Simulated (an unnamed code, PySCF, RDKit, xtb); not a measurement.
# Which structure has the formula C2H2KN?, part 2 of 2

Task: start from the formula C2H2KN, draw up candidate structures, narrow them down in stages, and characterise the one that lies lowest at 298.15 K.

xtb, the unnamed code and PySCF; isolated molecules.

**12. Density, orbitals and dipole (PBE0/def2-TZVPD)**

Input file input.yaml:

```yaml
crystal:
  periodic: [false, false, false]
  atoms:
    - {symbol: C, position_ang: [-1.554104, 1.580246, -2.055098]}
    - {symbol: C, position_ang: [-1.024336, 2.809825, -1.694813]}
    - {symbol: K, position_ang: [0.880243, 0.948615, -2.819467]}
    - {symbol: "N", position_ang: [-1.743987, 0.476856, -2.439629]}
    - {symbol: H, position_ang: [-1.000123, 3.015531, -0.622207]}
    - {symbol: H, position_ang: [-1.357902, 3.659712, -2.294623]}
basis:
  gaussian:
    orbitals: def2-TZVPD
hamiltonian:
  xc: pbe0
output: {forces: true, orbitals: {seedname: orbitals}}
```

On the command line:

```console
$ dft run input.yaml --threads 1 --pin off --max-ram 2610MiB --events-out events.jsonl --progress --plain --runs-dir runs
```

The program printed (excerpt; [...] marks lines left out):

```text
Warning: RAYON_NUM_THREADS=1 ignored (pool sized by the plan → 1); use --threads N
Functional definition: PBE0
  name "PBE0"
[...]
1004 factors; their error is unknown
[...]
mean field -19913.37140944 eV, -731.8029015291 hartree, gradient 5.2e-5 eV, S^2 0.000000; 0 other end points of the search recorded, 0 dependent functions left out
[...]
reference -19913.37145436 eV, -731.8029031797 hartree; 20, 20 occupied and 145, 145 virtual orbitals, 1004 factors
[...]
Atom 1 at    -1.024336     2.809825    -1.694813 Å, force    -0.195989     0.057149     0.064784 eV/Å
Atom 2 at     0.880243     0.948615    -2.819467 Å, force     0.035010    -0.014154    -0.012938 eV/Å
Atom 3 at    -1.743987     0.476856    -2.439629 Å, force     0.033984     0.632224     0.236611 eV/Å
Atom 4 at    -1.000123     3.015531    -0.622207 Å, force     0.002145    -0.034859    -0.178364 eV/Å
Atom 5 at    -1.357902     3.659712    -2.294623 Å, force     0.060784    -0.140547     0.096786 eV/Å
Dipole moment:     1.668965    -0.243667    -0.451063 e Å
```

Run time: 3.6 s. Hardware: 1 thread of Intel Xeon 6975P-C (Granite Rapids), shared host.

**13. Frequencies after a tight-binding relaxation (GFN2-xTB)**

Input file start.xyz:

```xyz
6
c659a
C     -1.554104     1.580246    -2.055098
C     -1.024336     2.809825    -1.694813
K      0.880243     0.948615    -2.819467
N     -1.743987     0.476856    -2.439629
H     -1.000123     3.015531    -0.622207
H     -1.357902     3.659712    -2.294623
```

On the command line:

```console
$ xtb start.xyz --gfn 2 --ohess tight
```

The program printed (excerpt; [...] marks lines left out):

```text
[...]
         ::                     SUMMARY                     ::
         :::::::::::::::::::::::::::::::::::::::::::::::::::::
         :: total energy              -8.363463016756 Eh    ::
         :: gradient norm              0.000194832372 Eh/a0 ::
         :: HOMO-LUMO gap              0.611920680355 eV    ::
         ::.................................................::
         :: SCC energy                -8.531987700578 Eh    ::
         :: -> isotropic ES            0.068253021737 Eh    ::
         :: -> anisotropic ES          0.009351807911 Eh    ::
         :: -> anisotropic XC          0.013588995278 Eh    ::
         :: -> dispersion             -0.002569721401 Eh    ::
         :: repulsion energy           0.168524683822 Eh    ::
         :: add. restraining           0.000000000000 Eh    ::
         :: total charge              -0.000000000000 e     ::
         :::::::::::::::::::::::::::::::::::::::::::::::::::::
[...]
          | TOTAL ENERGY               -8.363463016708 Eh   |
          | TOTAL ENTHALPY             -8.325239496944 Eh   |
          | TOTAL FREE ENERGY          -8.360106977278 Eh   |
          | GRADIENT NORM               0.000194283039 Eh/α |
[...]
```

**14. Electronic excitations (TD-B3LYP/def2-SVPD)**

An in-house driver calls PySCF's response routines at TD-B3LYP/def2-SVPD; it has no typed input.

The program printed:

```text
coarse grid: 6888 points
cycle   1  E = -731.8428620683  dE =  2.564e-01  |g| = 4.965e-01  |ddm| = 3.119e+00
cycle   2  E = -731.7111592130  dE =  1.317e-01  |g| = 8.703e-01  |ddm| = 2.224e+00
cycle   3  E = -731.9062896962  dE = -1.951e-01  |g| = 1.855e-01  |ddm| = 1.387e+00
cycle   4  E = -731.9140755773  dE = -7.786e-03  |g| = 4.639e-02  |ddm| = 2.260e-01
cycle   5  E = -731.9146298604  dE = -5.543e-04  |g| = 1.042e-02  |ddm| = 7.556e-02
cycle   6  E = -731.9146592676  dE = -2.941e-05  |g| = 2.104e-03  |ddm| = 1.784e-02
cycle   7  E = -731.9146609681  dE = -1.701e-06  |g| = 4.431e-04  |ddm| = 5.270e-03
final grid: 56832 points
cycle   8  E = -731.9284864467  dE = -1.076e-05  |g| = 2.481e-03  |ddm| = 5.075e-02
cycle   9  E = -731.9284854286  dE =  1.018e-06  |g| = 3.179e-03  |ddm| = 9.395e-03
cycle  10  E = -731.9284880998  dE = -2.671e-06  |g| = 8.361e-04  |ddm| = 4.594e-03
cycle  11  E = -731.9284882685  dE = -1.687e-07  |g| = 1.082e-04  |ddm| = 9.583e-04
cycle  12  E = -731.9284882705  dE = -1.970e-09  |g| = 4.844e-05  |ddm| = 1.580e-04
cycle  13  E = -731.9284882711  dE = -6.396e-10  |g| = 1.485e-05  |ddm| = 7.884e-05
converged SCF energy = -731.9284882711

Static polarisability (au): isotropic 50.206, principal 36.151 51.509 62.958

Singlet excitations
state   eV       nm        f      main configurations
  1   2.2570    549.3   0.02294   H->L 0.99
  2   3.5968    344.7   0.01044   H->L+1 0.99
  3   3.7217    333.1   0.02969   H->L+2 0.99
  4   3.9863    311.0   0.00017   H->L+3 0.97
  5   4.3687    283.8   0.00524   H->L+4 0.97
  6   4.7587    260.5   0.00246   H->L+8 0.77, H->L+5 0.22
  7   5.2731    235.1   0.00175   H-1->L 0.98
  8   5.3336    232.5   0.05151   H->L+6 0.96

Triplet excitations (Tamm-Dancoff, eV): 2.1895 3.6307 3.6675
```

The roots found:

```
excited state  energy (eV)  strength
            1        2.257    0.0229
            2        3.597    0.0104
            3        3.722    0.0297
            4        3.986    0.0002
            5        4.369    0.0052
            6        4.759    0.0025
            7        5.273    0.0018
            8        5.334    0.0515
```

**15. NMR shieldings (GIAO PBE0/pcSseg-1)**

An in-house driver calls PySCF's response routines at GIAO PBE0/pcSseg-1; it has no typed input.

The program printed:

```text
coarse grid: 6888 points
cycle   1  E = -731.5998069503  dE =  2.589e-01  |g| = 4.790e-01  |ddm| = 2.280e+00
cycle   2  E = -731.5294784340  dE =  7.033e-02  |g| = 7.486e-01  |ddm| = 1.063e+00
cycle   3  E = -731.6565057085  dE = -1.270e-01  |g| = 1.862e-01  |ddm| = 6.335e-01
cycle   4  E = -731.6646129640  dE = -8.107e-03  |g| = 3.112e-02  |ddm| = 1.565e-01
cycle   5  E = -731.6648228151  dE = -2.099e-04  |g| = 1.087e-02  |ddm| = 2.856e-02
cycle   6  E = -731.6648523502  dE = -2.954e-05  |g| = 1.427e-03  |ddm| = 1.008e-02
cycle   7  E = -731.6648529739  dE = -6.237e-07  |g| = 4.146e-04  |ddm| = 2.283e-03
final grid: 56832 points
cycle   8  E = -731.6732319903  dE = -9.723e-06  |g| = 4.512e-03  |ddm| = 1.510e-02
cycle   9  E = -731.6732316272  dE =  3.631e-07  |g| = 4.529e-03  |ddm| = 8.074e-03
cycle  10  E = -731.6732369267  dE = -5.300e-06  |g| = 3.305e-04  |ddm| = 4.076e-03
cycle  11  E = -731.6732369433  dE = -1.656e-08  |g| = 1.468e-04  |ddm| = 2.808e-04
cycle  12  E = -731.6732369477  dE = -4.411e-09  |g| = 5.076e-05  |ddm| = 1.228e-04
cycle  13  E = -731.6732369481  dE = -4.156e-10  |g| = 2.731e-05  |ddm| = 5.288e-05
converged SCF energy = -731.6732369481

GIAO shielding tensors (ppm)
atom      isotropic    diamagn.    paramagn.     s11        s22        s33       span
  0 C       27.188     262.973    -235.785    -95.890    -75.669    253.123    349.013
  1 C      191.764     254.199     -62.435    170.571    179.808    224.915     54.344
  2 K     1250.487    1328.816     -78.329   1223.586   1256.272   1271.601     48.015
  3 N      -33.903     337.395    -371.297   -202.932    -68.153    169.377    372.309
  4 H       30.763      32.309      -1.546     26.573     29.220     36.495      9.922
  5 H       30.763      26.669       4.094     26.573     29.221     36.494      9.921
```

Isotropic shieldings (absolute, not shifts):

```
atoms  shielding (ppm)
   C1             27.2
   C2            191.8
   K3           1250.5
   N4            -33.9
   H5            30.76
   H6            30.76
```

**16. The cation at the same geometry (PBE0/def2-TZVPD)**

input.yaml, as its differences from that of step 12:

```diff
@@ -12,4 +12,7 @@
     orbitals: def2-TZVPD
+total_charge: 1
+magnetization:
+  spin_polarized: true
+  initial_magnetization: 1
 hamiltonian:
   xc: pbe0
-output: {forces: true, orbitals: {seedname: orbitals}}
```

On the command line:

```console
$ dft run input.yaml --threads 1 --pin off --max-ram 2610MiB --events-out events.jsonl --progress --plain --runs-dir runs
```

The program printed (excerpt; [...] marks lines left out):

```text
Warning: RAYON_NUM_THREADS=1 ignored (pool sized by the plan → 1); use --threads N
Functional definition: PBE0
  name "PBE0"
[...]
1004 factors; their error is unknown
[...]
mean field -19906.63907399 eV, -731.5554927645 hartree, gradient 1.2e-5 eV, S^2 0.775059; 0 other end points of the search recorded, 0 dependent functions left out
reference -19906.63910839 eV, -731.5554940288 hartree; 20, 19 occupied and 145, 146 virtual orbitals, 1004 factors
Total energy: -19906.63910839 eV, -731.5554940288 hartree
```

Run time: 6 s. Hardware: 1 thread of Intel Xeon 6975P-C (Granite Rapids), shared host.

Difference from the parent: 6.73 eV.

**17. The anion at the same geometry (PBE0/def2-TZVPD)**

input.yaml, as its differences from that of step 16:

```diff
@@ -6,3 +6,3 @@
     - {symbol: K, position_ang: [0.880243, 0.948615, -2.819467]}
-    - {symbol: "N", position_ang: [-1.743987, 0.476856, -2.439629]}
+    - {symbol: N, position_ang: [-1.743987, 0.476856, -2.439629]}
     - {symbol: H, position_ang: [-1.000123, 3.015531, -0.622207]}
@@ -12,3 +12,3 @@
     orbitals: def2-TZVPD
-total_charge: 1
+total_charge: -1
 magnetization:
@@ -18 +18,3 @@
   xc: pbe0
+scf:
+  lower_state_search: "off"
```

On the command line:

```console
$ dft run input.yaml --threads 1 --pin off --max-ram 2610MiB --events-out events.jsonl --progress --plain --runs-dir runs
```

The program printed (excerpt; [...] marks lines left out):

```text
Warning: RAYON_NUM_THREADS=1 ignored (pool sized by the plan → 1); use --threads N
Functional definition: PBE0
  name "PBE0"
[...]
1004 factors; their error is unknown
[...]
mean field -19913.82390322 eV, -731.8195303687 hartree, gradient 3.8e-6 eV, S^2 0.750040; 0 other end points of the search recorded, 0 dependent functions left out
reference -19913.82396605 eV, -731.8195326776 hartree; 21, 20 occupied and 144, 145 virtual orbitals, 1004 factors
Total energy: -19913.82396605 eV, -731.8195326776 hartree
Checks for a lower state left out: stability, starts, cluster_reference, orbital_swaps, neighbouring_geometries, increment
```

Wall time 3.9 s (1 thread of Intel Xeon 6975P-C (Granite Rapids), shared host).

Parent less the species with the added electron: 0.45 eV.

**18. The triplet at the same geometry (PBE0/def2-TZVPD)**

Input file input.yaml:

```yaml
basis:
  gaussian: {orbitals: def2-TZVPD}
crystal:
  periodic: [false, false, false]
  atoms:
    - symbol: C
      position_ang: [-1.554104, 1.580246, -2.055098]
    - symbol: C
      position_ang: [-1.024336, 2.809825, -1.694813]
    - symbol: K
      position_ang: [0.880243, 0.948615, -2.819467]
    - symbol: "N"
      position_ang: [-1.743987, 0.476856, -2.439629]
    - symbol: H
      position_ang: [-1.000123, 3.015531, -0.622207]
    - symbol: H
      position_ang: [-1.357902, 3.659712, -2.294623]
total_charge: 0
magnetization: {spin_polarized: true, initial_magnetization: 2}
hamiltonian: {xc: pbe0}
```

On the command line:

```console
$ dft run input.yaml --threads 1 --pin off --max-ram 2610MiB --events-out events.jsonl --progress --plain --runs-dir runs
```

The program printed (excerpt; [...] marks lines left out):

```text
Warning: RAYON_NUM_THREADS=1 ignored (pool sized by the plan → 1); use --threads N
Functional definition: PBE0
  name "PBE0"
[...]
1004 factors; their error is unknown
[...]
mean field -19910.53251448 eV, -731.6985740636 hartree, gradient 5.2e-5 eV, S^2 2.021383; 3 other end points of the search recorded, 0 dependent functions left out
reference -19910.53256749 eV, -731.6985760114 hartree; 21, 19 occupied and 144, 146 virtual orbitals, 1004 factors
Total energy: -19910.53256749 eV, -731.6985760114 hartree
```

It took 8.7 s on 1 thread of Intel Xeon 6975P-C (Granite Rapids), shared host.

It lies 2.84 eV above the singlet.

**19. Stability of the closed-shell solution (PBE0/def2-SVP)**

Input file calc.py:

```python
# C2H2KN
from pyscf import gto, dft

system = gto.Mole()
system.atom = [
    ('C', (-1.554104, 1.580246, -2.055098)),
    ('C', (-1.024336, 2.809825, -1.694813)),
    ('K', (0.880243, 0.948615, -2.819467)),
    ('N', (-1.743987, 0.476856, -2.439629)),
    ('H', (-1.000123, 3.015531, -0.622207)),
    ('H', (-1.357902, 3.659712, -2.294623)),
]
system.verbose = 3
system.max_memory = 1860
system.basis = 'def2-svp'
system.build()

mf = dft.RKS(system, xc='pbe0')
mf = mf.density_fit(auxbasis='def2-universal-jkfit')
mf.grids.level = 3
mf.max_cycle = 100
mf.kernel()
if not mf.converged:
    mf = mf.newton().run(mf.mo_coeff, mf.mo_occ)

e_final = mf.e_tot
print('Final energy', e_final)
mo_i, mo_e, stable_i, stable_e = mf.stability(internal=True, external=True, return_status=True)
print('stable: internal', stable_i, 'external', stable_e)
```

On the command line:

```console
$ OMP_NUM_THREADS=1 python calc.py
```

The program printed:

```text
converged SCF energy = -731.573853675627
Final energy -731.5738536756269
<class 'pyscf.df.df_jk.DFRKS'> wavefunction is stable in the internal stability analysis
<class 'pyscf.df.df_jk.DFRKS'> wavefunction is stable in the real -> complex stability analysis
<class 'pyscf.df.df_jk.DFRKS'> wavefunction is stable in the RHF/RKS -> UHF/UKS stability analysis
stable: internal True external True
```

**20. Outcome**

What follows sums up all 2 parts.

```
                                                      quantity                                                                    value
                                        lowest structure found                                        [CH2]1[C]2[N][K]12 ‡, singlet, Cs
                                                 next finalist                 [CH]1[C]2[NH][K]12 ‡, singlet, 24.4 kcal/mol higher in G
                     share at equilibrium, among the finalists                                                                  100.0 %
                                                        funnel  48 starts, 21 minima at GFN2-xTB, 8 screening runs, 3 relaxed, 2 ranked
harmonic wavenumbers, lowest and highest (PBE0-D3(BJ)/pcseg-1)                                                        152 and 3218 cm⁻¹
                           rotational constants, same geometry                                               0.3385, 0.1287, 0.095 cm⁻¹
                               dipole moment (PBE0/def2-TZVPD)                                                                   8.39 D
                                 HOMO energy (PBE0/def2-TZVPD)                                                                 -4.63 eV
                                 LUMO energy (PBE0/def2-TZVPD)                                                                 -1.13 eV
                               HOMO–LUMO gap (PBE0/def2-TZVPD)                                                                  3.50 eV
                        lowest excitation (TD-B3LYP/def2-SVPD)                                                      2.26 eV (f = 0.023)
                  strongest of the states computed, same level                                                      5.33 eV (f = 0.052)
           lowest triplet excitation, same level, Tamm-Dancoff                                                                  2.19 eV
                                    vertical ionisation energy                                                                  6.73 eV
                                    vertical electron affinity                                                                  0.45 eV
                                 vertical triplet less singlet                                                                 +2.84 eV
```

**Reading.** The search ends on `[CH2]1[C]2[N][K]12` ‡. The margin of 24.4 kcal/mol over the next finalist is beyond the usual error of the last level; it says nothing of structures that weren't ranked. PBE0-D3(BJ)/pcseg-1, HF/def2-TZVPP and MP2/def2-TZVPP already put its bonding pattern lowest among the structures in one piece. The search is not exhaustive (a finite list of starts, one conformer a finalist), so a lower isomer can't be ruled out. Patterns outside the rules of the enumeration were met only by chance. Bonds to the alkali or alkaline-earth atom are largely ionic, and its place along soft bends is ill-defined. The lowest isomer need not be the one that is made and kept in a bottle, which depends on barriers.

‡ marks the bonded skeleton alone, with all bonds drawn single: no Lewis structure was assigned that passes a check against the bond lengths.
